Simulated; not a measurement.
# In2GaAs3: the cost of one run

Computed with an electronic-structure code (DFT PBE, scalar-relativistic, plane waves, PAW, unless a step names another level, unless a step's input says otherwise).

1 further run of the same task is left out (set aside as unsound or not needed). Runs told in other sessions of the task aren't counted.

## Step 1: Starting point

Symmetry: P6_3mc, No. 186, hexagonal system. Conventional cell: a = 4.261 Å, b = 4.261 Å, c = 21.093 Å, α = 90.00°, β = 90.00°, γ = 120.00°. In (site symmetry 3m) has 4 As at 2.64 to 2.67 Å in its first shell of neighbours. In (site symmetry 3m) has 4 As at 2.64 to 2.69 Å in its first shell of neighbours. Around Ga (site symmetry 3m) lie 4 As at 2.50 to 2.58 Å. Around As (site symmetry 3m) lie 3 Ga at 2.58 Å and 1 In at 2.69 Å. As (site symmetry 3m) is surrounded by 4 In at 2.64 to 2.67 Å. As (site symmetry 3m) has 1 Ga at 2.50 Å and 3 In at 2.64 Å in its first shell of neighbours.

Coordinates:

```cif
data_structure
_symmetry_space_group_name_H-M 'P 1'
_symmetry_Int_Tables_number 1
_cell_length_a 4.2613
_cell_length_b 4.2613
_cell_length_c 21.0933
_cell_angle_alpha 90.000
_cell_angle_beta 90.000
_cell_angle_gamma 120.000
_cell_volume 331.71
loop_
_atom_site_label
_atom_site_type_symbol
_atom_site_fract_x
_atom_site_fract_y
_atom_site_fract_z
_atom_site_occupancy
In1 In 0.33333 0.66667 0.33080 1
In2 In 0.33333 0.66667 0.00303 1
In3 In 0.66667 0.33333 0.50303 1
In4 In 0.66667 0.33333 0.83080 1
Ga1 Ga 0.33333 0.66667 0.66685 1
Ga2 Ga 0.66667 0.33333 0.16685 1
As1 As 0.33333 0.66667 0.13045 1
As2 As 0.33333 0.66667 0.45747 1
As3 As 0.33333 0.66667 0.78540 1
As4 As 0.66667 0.33333 0.28540 1
As5 As 0.66667 0.33333 0.63045 1
As6 As 0.66667 0.33333 0.95747 1
```

It is the end of an earlier relaxation with the same method, from a generated guess; it is a trial structure. At a tolerance of 0.05 Å it has space group P6_3mc (No. 186); it has 27.64 Å³/atom, an uncorrected energy of -0.24 eV/atom over the elements.

## Step 2: Electronic structure at the relaxed geometry

input.yaml reads:

```yaml
crystal:
  lattice:
    - [4.2612653488, 0.0, 0.0]
    - [-2.1306326744, 3.6903640443, 0.0]
    - [0.0, 0.0, 21.0933186]
  atoms:
    - { symbol: In, position: [0.3333333333, 0.6666666667, 0.330796] }
    - { symbol: In, position: [0.3333333333, 0.6666666667, 0.003033] }
    - { symbol: In, position: [0.6666666667, 0.3333333333, 0.503033] }
    - { symbol: In, position: [0.6666666667, 0.3333333333, 0.830796] }
    - { symbol: Ga, position: [0.3333333333, 0.6666666667, 0.666848] }
    - { symbol: Ga, position: [0.6666666667, 0.3333333333, 0.166848] }
    - { symbol: As, position: [0.3333333333, 0.6666666667, 0.130453] }
    - { symbol: As, position: [0.3333333333, 0.6666666667, 0.457474] }
    - { symbol: As, position: [0.3333333333, 0.6666666667, 0.785397] }
    - { symbol: As, position: [0.6666666667, 0.3333333333, 0.285397] }
    - { symbol: As, position: [0.6666666667, 0.3333333333, 0.630453] }
    - { symbol: As, position: [0.6666666667, 0.3333333333, 0.957474] }
basis:
  ecutwfc: 420
kpoints:
  mp_grid: { grid: [12, 12, 2] }
  band_path:
    path:
      - [[0.0, 0.0, 0.0], [0.5, 0.0, 0.0], [0.33333333, 0.33333333, 0.0], [0.0, 0.0, 0.0], [0.0, 0.0, 0.5], [0.5, 0.0, 0.5], [0.33333333, 0.33333333, 0.5], [0.0, 0.0, 0.5]]
      - [[0.5, 0.0, 0.5], [0.5, 0.0, 0.0]]
      - [[0.33333333, 0.33333333, 0.5], [0.33333333, 0.33333333, 0.0]]
    npoints: 10
hamiltonian:
  xc: pbe
scf:
  occupations: { method: gaussian, width: 0.1 }
  n_extra_bands: 30
output:
  forces: true
  stress: true
  eigenvalues: true
  populations: true
  dos: { projected: true, de: 0.02, nscf_kmesh: { grid: [15, 15, 3] } }
  bader: false
  write_density: true
  write_potential: true
  elf: true
  volumetric_format: npy
```

Command:

```sh
> dft run input.yaml --threads 4 --pin off --max-ram 8192MiB --backend cpu --events-out ev --progress --plain --runs-dir out
```

Q: Estimate wall time and peak memory on 4 threads of Arm Neoverse V2, shared host.

About 3.6 min, with a peak of 2.7 GiB.
